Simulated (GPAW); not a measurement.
Zr3MoC in GPAW: the effect of target pressure

Crystal: Zr3MoC.

```
Zr Mo C
1.0
     4.94251    0.00000    0.00000
     0.00000    4.94251    0.00000
     0.00000    0.00000    4.94251
Zr Mo C
3 1 1
Direct
  0.50000 0.00000 0.00000
  0.00000 0.50000 0.00000
  0.00000 0.00000 0.50000
  0.00000 0.00000 0.00000
  0.50000 0.50000 0.50000
```

The cell was built by a generator and needn't be a form met in nature.

Alike in all runs:

| Quantity | Value |
| --- | --- |
| Program | GPAW 26.7.0 |
| Task | relaxation of cell and atoms |
| Functional | PBE |
| Potentials or basis | GPAW PAW data sets (gpaw-data 1.2.1) |
| Cutoff | 800 eV |
| Basis | pw |
| k mesh | 5 × 5 × 5 |
| Occupations | fermi-dirac, width 0.05 eV |
| Spin | no spin polarisation |

Each run relaxes the cell or the atoms first.

```csv
target pressure,target pressure,relaxed volume (Å³/atom)
0 GPa,-,24.24
2 GPa,2 GPa,?
5 GPa,5 GPa,22.78
```

Q: What does the run with target pressure 2 GPa give?

A: Relaxed volume 23.62 Å³/atom.

Caveats: the real-space grid changes only in steps as the cell moves.

Time and hardware: 3 timed runs behind this (PBE cell relaxation; inputs of 5 atoms) took 1.7 to 1.9 min of wall time each, on one thread of Intel Xeon 6975P-C (Granite Rapids). The hosts were shared with other jobs, which can slow a run.
